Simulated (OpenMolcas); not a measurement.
**GeHCl3 (SMILES [Cl][GeH]([Cl])[Cl]): a chain of runs**

We compute the energy (HF/ANO-RCC-MB), then the energy (CASSCF(2,2)/ANO-RCC-VDZP), then the energy along one coordinate (CASPT2(2,2)/ANO-RCC-VDZP), then an energy scan (SC-NEVPT2(2,2)/ANO-RCC-VDZP), then an energy scan (MC-PDFT[tPBE](2,2)/ANO-RCC-VDZP) of GeHCl3. 

Program for the calculation: OpenMolcas 26.06.

### 1 The molecule

The species is GeHCl3 (5 atoms), meant as a singlet with charge 0. As SMILES, `[Cl][GeH]([Cl])[Cl]`. The shape is that of a PBE0-D4/def2-TZVP optimisation.

Bond lengths: Cl1–Ge2 2.126 Å, Ge2–Cl3 2.126 Å, Ge2–Cl4 2.126 Å, Ge2–H5 1.525 Å. Angles: Cl1–Ge2–Cl3 108.5°, Cl1–Ge2–Cl4 108.5°, Cl3–Ge2–Cl4 108.5°, Cl1–Ge2–H5 110.4°, Cl3–Ge2–H5 110.5°, Cl4–Ge2–H5 110.5°.

### 2 A single-point energy at HF/ANO-RCC-MB (DKH2) (run 1)

struct.xyz

```xyz
5

Cl    -1.177700    -0.012800     1.700700
Ge     0.102400     0.090600     0.006200
Cl     1.117900    -1.767600    -0.185300
Cl    -1.095100     0.385600    -1.725800
H      1.102600     1.230700     0.163000
```

step1.inp

```
&GATEWAY
 Coord
 struct.xyz
 Basis
 ANO-RCC-MB
 Group
 NoSym

&SEWARD

&SCF
 PrOrbitals
 0

&LOCALISATION
 Occupied
 Freeze
 Pipek-Mezey

&LOCALISATION
 FileOrb
 $Project.LocOrb
 Virtual
 Pipek-Mezey
```

Run with:

```console
$ export MOLCAS_MEM=1860
$ pymolcas step1.inp > step1.log
```

The log of the run:

```text
--- Start Module: gateway ---
[...]
--- Stop Module: gateway /rc=_RC_ALL_IS_WELL_ ---
[...]
      Basis functions           46
[...]
       Convergence after   9 Iterations
[...]
::    Total SCF energy                              -3480.3163833756
[...]
      Total spin, S                                     0.0000000000
[...]
      Total electronic charge=   84.000000
      Total            charge=   -0.000000
[...]
      Dipole Moment (debye):
      Origin of the operator (angstrom)=   -0.1763   -0.2271   -0.0375
                   X=  1.5178E+00               Y=  1.7301E+00               Z=  2.3756E-01           Total=  2.3137E+00
      Quadrupole Moment (debye*angstrom):
[...]
--- Start Module: localisation ---
[...]
--- Stop Module: localisation /rc=_RC_ALL_IS_WELL_ ---
--- Start Module: localisation ---
[...]
--- Stop Module: localisation /rc=_RC_ALL_IS_WELL_ ---
[...]
```

Run time: 8.1 s. Hardware: 1 thread of AMD EPYC 7R43 (Zen 3), shared host; peak memory 0.41 GiB.

### 3 A single-point energy at CASSCF(2,2)/ANO-RCC-VDZP (DKH2, RICD fitting) (run 2)

struct.xyz is that of step 2.

step2.inp

```
>>> EXPORT MOLCAS_PRINT=2
&GATEWAY
COORD = struct.xyz
BASIS = ANO-RCC-MB
GROUP = NoSym
&SEWARD
&RASSCF
FILEORB = $CurrDir/step1.LocOrb
ALTER = 1
1 35 42
SPIN = 1
NACTEL = 2 0 0
INACTIVE = 41
RAS2 = 2
ORBLISTING = Nothing
>>> COPY $Project.RunFile RUNFIL1
>>> COPY $Project.RasOrb INPORB
&GATEWAY
COORD = struct.xyz
BASIS = ANO-RCC-VDZP
GROUP = NoSym
RICD
&SEWARD
>>> COPY $Project.RunFile RUNFIL2
&EXPBAS
&RASSCF
FILEORB = $Project.ExpOrb
SPIN = 1
NACTEL = 2 0 0
INACTIVE = 41
RAS2 = 2
ORBLISTING = Nothing
ORBAPPEAR = Compact
```

Run with:

```console
$ export MOLCAS_MEM=1860
$ pymolcas step2.inp > step2.log
```

The log of the run:

```text
--- Start Module: gateway ---
[...]
--- Stop Module: gateway /rc=_RC_ALL_IS_WELL_ ---
[...]
      Basis functions           46
[...]
      Number of active orbitals                  2
[...]
      Spin quantum number                      0.0
[...]
      Active orbitals                            2
[...]
      Number of CSFs                             3
[...]
      Number of root(s) required                 1
[...]
      Convergence after 10 iterations
[...]
      printout of CI-coefficients larger than  0.05 for root  1
      energy=   -3480.325487
      conf/sym  11     Coeff  Weight
             1  20   0.99449 0.98901
             3  02  -0.10482 0.01099
      Natural orbitals and occupation numbers for root  1
      sym 1:   1.978024   0.021976
      ************************************************************************************************************************
      *                                                    Final results                                                     *
[...]
::    RASSCF root number  1 Total energy:  -3480.32548663
[...]
      Basis functions           86
[...]
--- Start Module: expbas ---
[...]
--- Stop Module: expbas /rc=_RC_ALL_IS_WELL_ ---
--- Start Module: rasscf ---
[...]
      Convergence after 25 iterations
[...]
      Natural orbitals and occupation numbers for root  1
      sym 1:   1.981665   0.018335
      ************************************************************************************************************************
      *                                                    Final results                                                     *
[...]
::    RASSCF root number  1 Total energy:  -3480.51099992
[...]
      Total electronic charge=   84.000000
      Total            charge=   -0.000000
[...]
      Dipole Moment (debye):
      Origin of the operator (angstrom)=   -0.1763   -0.2271   -0.0375
                   X=  1.2180E+00               Y=  1.5056E+00               Z=  3.5442E-01           Total=  1.9687E+00
      Quadrupole Moment (debye*angstrom):
[...]
--- Stop Module: rasscf /rc=_RC_ALL_IS_WELL_ ---
[...]
```

Run time: 25 s. Hardware: 1 thread of AMD EPYC 7R43 (Zen 3), shared host; peak memory 0.41 GiB.

### 4 An energy scan at CASPT2(2,2)/ANO-RCC-VDZP (DKH2, RICD fitting, ipea shift 0.25 Eh, pt2 variant SS) (run 3)

step3.inp

```
>>> COPY $CurrDir/step2.RasOrb $Project.RasOrb
>>> ForEach K in (1, 2, 3, 4, 5, 6, 7, 8, 9)

&GATEWAY
  Coord
  $CurrDir/point$K.xyz
  Basis
  ANO-RCC-VDZP
  Group
  NoSym
  RICD

&SEWARD

&RASSCF
  FileOrb
  $Project.RasOrb
  Spin
  1
  Nactel
  2 0 0
  Inactive
  41
  Ras2
  2
  OrbListing
  Nothing
  OrbAppear
  Compact

&CASPT2
  Imaginary
  0.2
  Frozen
  24
>>> EndDo
```

Run with:

```console
$ export MOLCAS_MEM=1860
$ pymolcas step3.inp > step3.log
```

The log of the run:

```text
[...]
      Basis functions           86
[...]
      Number of active orbitals                  2
[...]
      Spin quantum number                      0.0
[...]
      Active orbitals                            2
[...]
      Number of CSFs                             3
[...]
      Number of root(s) required                 1
[...]
      Convergence after 18 iterations
[...]
      Natural orbitals and occupation numbers for root  1
      sym 1:   1.987628   0.012372
      ************************************************************************************************************************
      *                                                    Final results                                                     *
[...]
::    RASSCF root number  1 Total energy:  -3480.48637955
[...]
::    CASPT2 Root  1     Total energy:  -3481.16388037
[...]
      Convergence after 16 iterations
[...]
      Natural orbitals and occupation numbers for root  1
      sym 1:   1.981673   0.018327
      ************************************************************************************************************************
      *                                                    Final results                                                     *
[...]
      Convergence after 17 iterations
[...]
      Natural orbitals and occupation numbers for root  1
      sym 1:   1.544392   0.455608
      ************************************************************************************************************************
      *                                                    Final results                                                     *
[...]
      Convergence after 19 iterations
[...]
      Natural orbitals and occupation numbers for root  1
      sym 1:   1.233515   0.766485
      ************************************************************************************************************************
      *                                                    Final results                                                     *
[...]
      Convergence after 26 iterations
[...]
      Natural orbitals and occupation numbers for root  1
      sym 1:   1.019512   0.980488
      ************************************************************************************************************************
      *                                                    Final results                                                     *
[...]
::    RASSCF root number  1 Total energy:  -3480.39757267
[...]
::    CASPT2 Root  1     Total energy:  -3481.05296515
[...]
      Convergence after  7 iterations
[...]
::    RASSCF root number  1 Total energy:  -3480.39746969
[...]
::    CASPT2 Root  1     Total energy:  -3481.05248085
[...]
```

Wall time 2.3 min (1 thread of AMD EPYC 7R43 (Zen 3), shared host); peak memory 0.25 GiB.

The scan, from its lowest point:

```
Ge2–Cl1 (Å)  energy (kJ/mol)
      1.914             59.2
      2.126              0.0
      2.339             22.4
      2.658            103.0
      3.083            212.4
      3.615            303.4
      4.252            342.3
      5.103            350.4
      6.379            351.6
```

### 5 The energy along one coordinate at SC-NEVPT2(2,2)/ANO-RCC-VDZP (DKH2, RICD fitting, pt2 variant SC-NEVPT2) (run 4)

step4.inp

```
* Cl3GeH NEVPT2
>>> COPY $CurrDir/step2.RasOrb $Project.RasOrb
>>> ForEach K in (1, 2, 3, 4, 5, 6, 7, 8, 9)

&gateway
 coord
 $CurrDir/point$K.xyz
 basis
 ANO-RCC-VDZP
 group
 NoSym
 ricd

&seward

&rasscf
 fileorb
 $Project.RasOrb
 spin
 1
 nactel
 2 0 0
 inactive
 41
 ras2
 2
 orblisting
 Nothing
 orbappear
 Compact

&caspt2
 sc-nevpt2
 frozen
 24
>>> EndDo
```

Run with:

```console
$ export MOLCAS_MEM=1860
$ pymolcas step4.inp > step4.log
```

The log of the run:

```text
[...]
      Basis functions           86
[...]
      Number of active orbitals                  2
[...]
      Spin quantum number                      0.0
[...]
      Active orbitals                            2
[...]
      Number of CSFs                             3
[...]
      Number of root(s) required                 1
[...]
      Convergence after 18 iterations
[...]
      printout of CI-coefficients larger than  0.05 for root  1
      energy=   -3480.486380
      conf/sym  11     Coeff  Weight
             1  20   0.99690 0.99381
             3  02  -0.07865 0.00619
      Natural orbitals and occupation numbers for root  1
      sym 1:   1.987628   0.012372
      ************************************************************************************************************************
      *                                                    Final results                                                     *
[...]
::    RASSCF root number  1 Total energy:  -3480.48637955
[...]
      E2 (Variational):          -0.6757043098
[...]
::    SC-NEVPT2 Root  1     Total energy:  -3481.16200537
[...]
      Convergence after 16 iterations
[...]
      Natural orbitals and occupation numbers for root  1
      sym 1:   1.981673   0.018327
      ************************************************************************************************************************
      *                                                    Final results                                                     *
[...]
      Convergence after 17 iterations
[...]
      Natural orbitals and occupation numbers for root  1
      sym 1:   1.544392   0.455608
      ************************************************************************************************************************
      *                                                    Final results                                                     *
[...]
      Convergence after 19 iterations
[...]
      Natural orbitals and occupation numbers for root  1
      sym 1:   1.233515   0.766485
      ************************************************************************************************************************
      *                                                    Final results                                                     *
[...]
      Convergence after 26 iterations
[...]
::    RASSCF root number  1 Total energy:  -3480.39757267
[...]
::    SC-NEVPT2 Root  1     Total energy:  -3481.05012566
[...]
      Convergence after  7 iterations
[...]
::    RASSCF root number  1 Total energy:  -3480.39746969
[...]
      E2 (Variational):          -0.6521874524
[...]
      Reference weight:           0.81181
[...]
::    SC-NEVPT2 Root  1     Total energy:  -3481.04965714
[...]
```

It took 2.2 min on 1 thread of AMD EPYC 7R43 (Zen 3), shared host; peak memory 0.25 GiB.

The scan, from its lowest point:

```
Ge2–Cl1 (Å)  energy (kJ/mol)
      1.914             61.2
      2.126              0.0
      2.339             19.8
      2.658            101.6
      3.083            214.6
      3.615            309.4
      4.252            347.6
      5.103            354.9
      6.379            356.1
```

### 6 An energy scan at MC-PDFT[tPBE](2,2)/ANO-RCC-VDZP (DKH2, RICD fitting) (run 5)

step5.inp

```
* Cl3GeH MC-PDFT
>>> COPY $CurrDir/step2.RasOrb $Project.RasOrb
>>> ForEach K in (1, 2, 3, 4, 5, 6, 7, 8, 9)
&GATEWAY
Coord=$CurrDir/point$K.xyz
Basis=ANO-RCC-VDZP
Group=NoSym
RICD
&SEWARD
&RASSCF
FileOrb=$Project.RasOrb
Spin=1
Nactel=2 0 0
Inactive=41
Ras2=2
OrbListing=Nothing
OrbAppear=Compact
&MCPDFT
KSDFT=T:PBE
>>> EndDo
```

Run with:

```console
$ export MOLCAS_MEM=1860
$ pymolcas step5.inp > step5.log
```

The log of the run:

```text
--- Start Module: gateway ---
[...]
      Basis functions           86
[...]
      Number of active orbitals                  2
[...]
      Spin quantum number                      0.0
[...]
      Active orbitals                            2
[...]
      Number of CSFs                             3
[...]
      Number of root(s) required                 1
[...]
      Convergence after 18 iterations
[...]
      printout of CI-coefficients larger than  0.05 for root  1
      energy=   -3480.486380
      conf/sym  11     Coeff  Weight
             1  20   0.99690 0.99381
             3  02  -0.07865 0.00619
      Natural orbitals and occupation numbers for root  1
      sym 1:   1.987628   0.012372
      ************************************************************************************************************************
      *                                                    Final results                                                     *
[...]
::    RASSCF root number  1 Total energy:  -3480.48637955
[...]
::    MCPDFT root number  1 Total energy:  -3483.45940529
[...]
      Convergence after 16 iterations
[...]
      Natural orbitals and occupation numbers for root  1
      sym 1:   1.981673   0.018327
      ************************************************************************************************************************
      *                                                    Final results                                                     *
[...]
      Convergence after 17 iterations
[...]
      Natural orbitals and occupation numbers for root  1
      sym 1:   1.544392   0.455608
      ************************************************************************************************************************
      *                                                    Final results                                                     *
[...]
      Convergence after 19 iterations
[...]
      Natural orbitals and occupation numbers for root  1
      sym 1:   1.233515   0.766485
      ************************************************************************************************************************
      *                                                    Final results                                                     *
[...]
      Convergence after 26 iterations
[...]
::    RASSCF root number  1 Total energy:  -3480.39757267
[...]
::    MCPDFT root number  1 Total energy:  -3483.34028323
[...]
      Convergence after  7 iterations
[...]
::    RASSCF root number  1 Total energy:  -3480.39746969
[...]
      Total electronic charge=   84.000000
      Total            charge=   -0.000000
[...]
::    MCPDFT root number  1 Total energy:  -3483.34014490
[...]
```

It took 2 min on 1 thread of AMD EPYC 7R43 (Zen 3), shared host; peak memory 0.25 GiB.

The scan, from its lowest point:

```
Ge2–Cl1 (Å)  energy (kJ/mol)
      1.914             61.8
      2.126              0.0
      2.339             19.3
      2.658             95.0
      3.083            204.3
      3.615            312.8
      4.252            364.8
      5.103            374.5
      6.379            374.9
```

### 7 Outcome

```
                                                         quantity           value
                               run 1, HF/ANO-RCC-MB: total energy  -3480.31638 Eh
                              run 1, HF/ANO-RCC-MB: dipole moment          2.31 D
                                run 1, HF/ANO-RCC-MB: HOMO energy       -13.42 eV
                                run 1, HF/ANO-RCC-MB: LUMO energy         0.91 eV
                              run 1, HF/ANO-RCC-MB: HOMO–LUMO gap        14.33 eV
                    run 2, CASSCF(2,2)/ANO-RCC-VDZP: total energy  -3480.51100 Eh
  run 2, CASSCF(2,2)/ANO-RCC-VDZP: dipole moment (CASSCF density)          1.97 D
       run 3, CASPT2(2,2)/ANO-RCC-VDZP: lowest energy of the scan  -3481.18641 Eh
    run 4, SC-NEVPT2(2,2)/ANO-RCC-VDZP: lowest energy of the scan  -3481.18530 Eh
run 5, MC-PDFT[tPBE](2,2)/ANO-RCC-VDZP: lowest energy of the scan  -3483.48293 Eh
```
